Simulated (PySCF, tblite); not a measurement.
# C₄H₉NSeSi: geometry, infrared bands and NMR shifts

Aim: predict the infrared bands and NMR shifts of C₄H₉NSeSi (`CC1=CCN[Si@H]1[SeH]`).

Programs: tblite 0.8.0 and PySCF 2.14.0, with density-fitted response routines of our own. Each step states its level of theory. These are calculated values for one molecule in the gas phase, unless marked as measured. Atoms are numbered from 0 throughout.

### 1 Starting geometry

16 atoms, charge 0, multiplicity 1; geometry from: force field or distance geometry start.

Bonds of the start (Å): C0–C1 1.49, C1–C2 1.32, C2–C3 1.51, C3–N4 1.49, N4–Si5 1.78, Si5–Se6 2.28, Si5–C1 1.80, C0–H7 1.12, C0–H8 1.11, C0–H9 1.11, C2–H10 1.10, C3–H11 1.11, C3–H12 1.10, N4–H13 1.05, Si5–H14 1.47, Se6–H15 1.52.

### 2 Optimising the geometry with GFN2-xTB

Job settings and geometry (Å):

```
{"job": {"kind": "relax", "xc": "GFN2-xTB", "basis": "xTB"}, "charge": 0, "multiplicity": 1}
C     -2.068500    -0.627500     0.404000
C     -0.652700    -0.327800     0.061600
C     -0.128900    -0.350700    -1.148200
C      1.321200     0.034900    -1.294100
N      1.957300     0.203400     0.042300
Si     0.635200     0.117600     1.232500
Se     0.233900     2.180600     2.119300
H     -2.238700    -0.529400     1.502800
H     -2.733800     0.092400    -0.119100
H     -2.336200    -1.658300     0.091000
H     -0.749200    -0.576100    -2.023500
H      1.845100    -0.761900    -1.868500
H      1.388100     0.982600    -1.839100
H      2.576800    -0.622400     0.214300
H      0.879400    -0.913700     2.247200
H      0.063400     2.765300     0.725100
```

The run is started by

```
OMP_NUM_THREADS=1 python probes_run.py task.json out
```

One launch serves the whole session: the jobs run in the order shown.

The log of the run:

```text
step      E/eV     max force
  0    -570.79641    2.430
  1    -570.97568    0.985
  2    -571.04000    0.645
  3    -571.06735    0.474
  4    -571.08944    0.440
  5    -571.11402    0.426
  6    -571.13437    0.497
  7    -571.16270    0.482
  8    -571.18638    0.338
  9    -571.20455    0.342
 10    -571.21687    0.274
 11    -571.22801    0.268
 12    -571.23759    0.320
 13    -571.24584    0.419
 14    -571.25278    0.336
 15    -571.25931    0.286
 16    -571.26457    0.244
 17    -571.27110    0.273
 18    -571.28350    0.392
 19    -571.29679    0.353
 20    -571.29977    0.790
 21    -571.31205    0.272
 22    -571.31530    0.154
 23    -571.32046    0.255
 24    -571.32321    0.244
 25    -571.32642    0.179
 26    -571.32935    0.118
 27    -571.33235    0.125
 28    -571.33446    0.155
 29    -571.33615    0.107
 30    -571.33767    0.228
 31    -571.33916    0.121
 32    -571.34075    0.092
 33    -571.34298    0.132
 34    -571.34504    0.145
 35    -571.34771    0.113
 36    -571.34983    0.096
 37    -571.35185    0.093
 38    -571.35379    0.113
 39    -571.35533    0.111
 40    -571.35677    0.118
 41    -571.35886    0.129
 42    -571.36173    0.135
 43    -571.36507    0.171
 44    -571.36819    0.145
 45    -571.37052    0.120
 46    -571.37226    0.116
 47    -571.37382    0.108
 48    -571.37501    0.124
 49    -571.37603    0.208
 50    -571.37743    0.124
 51    -571.37992    0.073
 52    -571.38079    0.082
 53    -571.38194    0.078
 54    -571.38280    0.072
 55    -571.38397    0.080
 56    -571.38504    0.091
 57    -571.38599    0.072
 58    -571.38683    0.067
 59    -571.38762    0.064
 60    -571.38828    0.048
 61    -571.38874    0.046
 62    -571.38907    0.039
 63    -571.38940    0.047
 64    -571.38978    0.060
 65    -571.39012    0.049
 66    -571.39035    0.034
 67    -571.39051    0.030
 68    -571.39071    0.032
 69    -571.39095    0.048
 70    -571.39119    0.045
 71    -571.39134    0.039
 72    -571.39143    0.029
 73    -571.39157    0.025
 74    -571.39181    0.033
 75    -571.39221    0.039
 76    -571.39269    0.048
 77    -571.39308    0.051
 78    -571.39338    0.046
 79    -571.39362    0.037
 80    -571.39381    0.027
 81    -571.39398    0.038
 82    -571.39413    0.057
 83    -571.39430    0.070
 84    -571.39457    0.076
 85    -571.39500    0.070
 86    -571.39557    0.050
 87    -571.39611    0.069
 88    -571.39681    0.157
 89    -571.39761    0.186
 90    -571.39925    0.175
 91    -571.40207    0.141
 92    -571.40449    0.122
 93    -571.40329    0.411
 94    -571.40800    0.107
 95    -571.40961    0.079
 96    -571.41222    0.278
 97    -571.41421    0.083
 98    -571.41545    0.081
 99    -571.41721    0.328
100    -571.41982    0.056
101    -571.42071    0.065
102    -571.42165    0.198
103    -571.42266    0.088
104    -571.42352    0.062
105    -571.42554    0.069
106    -571.42664    0.080
107    -571.42750    0.073
108    -571.42882    0.100
109    -571.42940    0.128
110    -571.43044    0.084
111    -571.43110    0.059
112    -571.43158    0.051
113    -571.43180    0.031
114    -571.43198    0.030
115    -571.43214    0.030
116    -571.43227    0.019
117    -571.43236    0.018
118    -571.43242    0.017
119    -571.43246    0.014
120    -571.43249    0.015
121    -571.43252    0.014
122    -571.43253    0.008
```

The steps of the relaxation: (not every step is listed)

```
step  energy from step 0 (eV)  largest force (eV/Å)
   0                   0.0000                2.4298
   1                  -0.1793                0.9850
   2                  -0.2436                0.6450
   3                  -0.2709                0.4741
   4                  -0.2930                0.4400
   5                  -0.3176                0.4265
   6                  -0.3380                0.4970
   7                  -0.3663                0.4819
   8                  -0.3900                0.3384
  18                  -0.4871                0.3922
  28                  -0.5380                0.1549
  38                  -0.5574                0.1126
  48                  -0.5786                0.1239
  58                  -0.5904                0.0670
  68                  -0.5943                0.0323
  78                  -0.5970                0.0463
  88                  -0.6004                0.1573
  98                  -0.6190                0.0815
 108                  -0.6324                0.0999
 117                  -0.6359                0.0179
 118                  -0.6360                0.0169
 119                  -0.6360                0.0136
 120                  -0.6361                0.0149
 121                  -0.6361                0.0142
 122                  -0.6361                0.0081
```

Close pairs (by a distance rule), those that changed most:

```
   bond  before (Å)  after (Å)  change (Å)
Se6–H15       1.521      1.432      -0.089
 C1–Si5       1.797      1.879      +0.082
 N4–Si5       1.781      1.709      -0.072
  C3–N4       1.490      1.443      -0.047
 N4–H13       1.047      1.005      -0.042
  C0–H7       1.116      1.090      -0.027
  C0–H8       1.111      1.088      -0.023
Si5–Se6       2.281      2.302      +0.021
```

The end geometry stands in the next job.

### 3 Harmonic vibrations with GFN2-xTB

Job settings and geometry (Å):

```
{"job": {"kind": "ir", "xc": "GFN2-xTB", "basis": "xTB"}, "charge": 0, "multiplicity": 1}
C     -2.134540    -0.521704     0.315364
C     -0.698575    -0.328744    -0.022856
C     -0.175012    -0.366877    -1.242943
C      1.298009    -0.152007    -1.368191
N      1.793422     0.210103    -0.062273
Si     0.679622    -0.013880     1.214839
Se     0.455212     1.852570     2.543775
H     -2.501152     0.327699     0.890951
H     -2.741185    -0.631515    -0.581566
H     -2.255006    -1.410792     0.933496
H     -0.740696    -0.543828    -2.146520
H      1.775532    -1.072629    -1.735329
H      1.513394     0.641313    -2.095853
H      2.783655     0.365870     0.004379
H      0.961564    -1.072948     2.185959
H     -0.021842     2.726315     1.514406
```

The log of the run:

```text
mode    cm-1     km/mol
  1      64.6      0.14
  2      81.8      0.04
  3     112.0     18.40
  4     131.9      1.77
  5     151.3     17.48
  6     242.1      9.35
  7     273.7      9.40
  8     310.7     18.66
  9     370.6     63.60
 10     395.3     32.97
 11     448.1     47.09
 12     545.5     84.06
 13     557.4     37.71
 14     650.8     26.95
 15     675.6      9.64
 16     717.8    273.58
 17     798.0     30.83
 18     869.3    101.63
 19     962.0      6.24
 20     971.9      5.28
 21    1026.1      1.47
 22    1029.5      0.89
 23    1126.4      1.20
 24    1151.8      2.38
 25    1184.9     95.59
 26    1238.4     58.45
 27    1264.3      2.37
 28    1348.6     21.22
 29    1401.2      4.48
 30    1471.3      2.64
 31    1475.3      6.77
 32    1483.1      3.36
 33    1688.9     12.66
 34    2102.5    320.36
 35    2227.7    349.66
 36    2842.4     64.57
 37    2897.7     71.29
 38    2998.9     23.50
 39    3013.5     22.03
 40    3022.9     33.09
 41    3062.7     63.53
 42    3498.6      2.03
```

Which atoms move in the most intense modes:

```
cm⁻¹  km/mol                               atoms
 546    84.1                  H14 52 %, H15 33 %
 718   273.6                  H14 54 %, Si5 17 %
 869   101.6                   N4 47 %, Si5 30 %
1185    95.6  C1 31 %, C2 16 %, C3 16 %, C0 12 %
2102   320.4                            H15 98 %
2228   349.7                            H14 96 %
2842    64.6                  H11 76 %, H12 16 %
2898    71.3                  H12 77 %, H11 18 %
```

### 4 Shielding tensors: PBE0/pcSseg-1

The job, as its differences from that of step 3:

```diff
@@ -1,2 +1,2 @@
-{"job": {"kind": "ir", "xc": "GFN2-xTB", "basis": "xTB"}, "charge": 0, "multiplicity": 1}
+{"job": {"kind": "nmr", "xc": "PBE0", "basis": "pcSseg-1"}, "charge": 0, "multiplicity": 1}
 C     -2.134540    -0.521704     0.315364
```

With the program's defaults for keys left out, this is: GIAO PBE0/pcSseg-1 NMR shielding, non-relativistic, gas phase.

The log of the run:

```text
coarse grid: 61832 points
cycle   1  E = -2902.6663949687  dE = -8.048e-02  |g| = 7.871e-01  |ddm| = 3.835e+00
cycle   2  E = -2902.6475816003  dE =  1.881e-02  |g| = 6.576e-01  |ddm| = 9.801e-01
cycle   3  E = -2902.7206053781  dE = -7.302e-02  |g| = 2.013e-01  |ddm| = 7.171e-01
cycle   4  E = -2902.7292740128  dE = -8.669e-03  |g| = 4.530e-02  |ddm| = 2.112e-01
cycle   5  E = -2902.7297022245  dE = -4.282e-04  |g| = 1.576e-02  |ddm| = 5.222e-02
cycle   6  E = -2902.7297608094  dE = -5.858e-05  |g| = 4.187e-03  |ddm| = 1.782e-02
cycle   7  E = -2902.7297649616  dE = -4.152e-06  |g| = 1.228e-03  |ddm| = 4.827e-03
final grid: 129176 points
cycle   8  E = -2902.7298169649  dE =  4.409e-07  |g| = 1.839e-03  |ddm| = 3.297e-03
cycle   9  E = -2902.7298153663  dE =  1.599e-06  |g| = 3.091e-03  |ddm| = 4.395e-03
cycle  10  E = -2902.7298178024  dE = -2.436e-06  |g| = 2.586e-04  |ddm| = 2.803e-03
cycle  11  E = -2902.7298178185  dE = -1.613e-08  |g| = 2.763e-05  |ddm| = 2.644e-04
cycle  12  E = -2902.7298178186  dE = -1.592e-10  |g| = 6.708e-06  |ddm| = 2.967e-05
converged SCF energy = -2902.7298178186

GIAO shielding tensors (ppm)
atom      isotropic    diamagn.    paramagn.     s11        s22        s33       span
  0 C      166.872     245.079     -78.206    152.889    161.719    186.009     33.120
  1 C       42.722     264.371    -221.648    -58.323     26.169    160.320    218.643
  2 C       39.075     254.573    -215.498    -72.587     55.571    134.242    206.830
  3 C      131.614     245.713    -114.099    119.592    121.692    153.558     33.966
  4 N      223.307     324.726    -101.419    186.677    228.782    254.462     67.785
  5 Si     351.673     880.360    -528.687    271.893    359.232    423.894    152.001
  6 Se    2091.338    3002.455    -911.117   1819.452   1990.864   2463.698    644.246
  7 H       29.414      28.994       0.420     24.107     29.956     34.181     10.074
  8 H       29.615      29.244       0.371     25.236     28.199     35.410     10.174
  9 H       29.663      28.253       1.410     25.598     27.583     35.808     10.210
 10 H       24.994      32.819      -7.826     23.513     24.169     27.299      3.787
 11 H       27.598      28.505      -0.907     22.525     25.728     34.541     12.016
 12 H       27.613      29.151      -1.538     22.744     25.916     34.179     11.435
 13 H       30.907      31.429      -0.521     21.970     29.312     41.440     19.469
 14 H       25.552      28.763      -3.211     21.399     23.980     31.277      9.878
 15 H       31.298      32.142      -0.844     22.043     26.341     45.509     23.466
```

It took 64 s on 1 thread of Arm Neoverse N1, shared host; peak memory 0.81 GiB.

Shifts follow as δ = σ(reference) − σ, with reference shieldings (ppm) from runs at the same level and on the same kind of geometry: ¹H TMS 31.72, ¹³C TMS 186.9, ²⁹Si TMS 349.2, ¹⁵N NH3 267.7, ⁷⁷Se Me2Se 1758. The references are single molecules in the gas phase, so shifts against H2O, NH3, PH3, H3PO4 or CFCl3 are not on the usual liquid scales and can be off by tens of ppm. Atoms listed in one row are averaged.

```
     atoms                                                     environment  σ (ppm)  δ (ppm)
        C2                                                       alkene CH     39.1    147.8
        C1                                 fully substituted alkene carbon     42.7    144.2
        C3                                     allylic sp3 CH2 bonded to N    131.6     55.3
        C0                                           allylic methyl carbon    166.9     20.1
       H10                                        hydrogen on an alkene CH    24.99     6.72
       H14  hydrogen on a silicon bonded to C, N, Se, in a 5-membered ring    25.55     6.17
       H11                      hydrogen on an allylic sp3 CH2 bonded to N    27.60     4.12
       H12                      hydrogen on an allylic sp3 CH2 bonded to N    27.61     4.10
H7, H8, H9                            hydrogen on an allylic methyl carbon    29.56     2.15
       H13    hydrogen on a nitrogen bonded to C, Si, in a 5-membered ring    30.91     0.81
       H15                             hydrogen on a selenium bonded to Si    31.30     0.42
        N4               nitrogen bonded to C, Si, H, in a 5-membered ring    223.3     44.4
       Si5             silicon bonded to C, N, Se, H, in a 5-membered ring    351.7     -2.5
       Se6                                        selenium bonded to Si, H     2091     -333
```

The run also stored atomic charges by several schemes (e):

```
atoms  Mulliken    IAO  Hirshfeld  ESP fit
   C0     -0.15  -0.42      -0.12    -0.46
   C1     -0.54  -0.27      -0.09     0.00
   C2     -0.14  -0.15      -0.05    -0.18
   C3      0.07  -0.15      -0.03     0.12
   N4     -0.66  -0.68      -0.25    -0.74
  Si5      0.95   0.88       0.33     0.47
  Se6     -0.45  -0.26      -0.12    -0.33
```

Mayer bond orders: C0–C1 1.06, C1–C2 1.86, C2–C3 1.07, C3–N4 0.97, N4–Si5 1.04, Si5–Se6 0.94, Si5–C1 0.86.

Ring of atoms C1, C2, C3, N4, Si5: NICS(0) -4.7, NICS(1) -3.6, NICS(1)zz -4.7 ppm (means of both faces).

### 5 Results

| quantity | value |
| --- | --- |
| strongest single infrared mode (GFN2-xTB) | 2228 cm⁻¹, 350 km/mol |
| zero-point energy (GFN2-xTB) | 74.2 kcal/mol |
| ¹³C shifts against TMS (PBE0/pcSseg-1) | 147.8, 144.2, 55.3, 20.1 ppm |
| ¹H shifts against TMS (PBE0/pcSseg-1, means over atoms taken as alike) | 6.72, 6.17, 4.12, 4.10, 2.15, 0.81, 0.42 ppm |
| ¹⁵N shifts against NH3 (PBE0/pcSseg-1) | 44.4 ppm |
| ²⁹Si shifts against TMS (PBE0/pcSseg-1) | -2.5 ppm |
| ⁷⁷Se shifts against Me2Se (PBE0/pcSseg-1) | -333 ppm |

In words: Relaxing lowered the energy by 0.636 eV in 122 steps; the close pair that moved most is Se6–H15, from 1.521 to 1.432 Å. No mode is imaginary among the 42: a minimum at this level. The strongest single mode, at 2228 cm⁻¹, moves mainly H14. GFN2-xTB is a fitted tight-binding method: band positions and strengths are rough. Its intensities can rank the bands wrongly. H10 (hydrogen on an alkene CH) lies farthest downfield among hydrogen, at 6.72 ppm; attached to an sp2 carbon and in the plane of the double bond. At PBE0/pcSseg-1: The largest span, 644 ppm, is at Se6, where the paramagnetic term is -911 ppm. Spin-orbit coupling is left out, which matters for shieldings and couplings at and beside the heavy atoms.
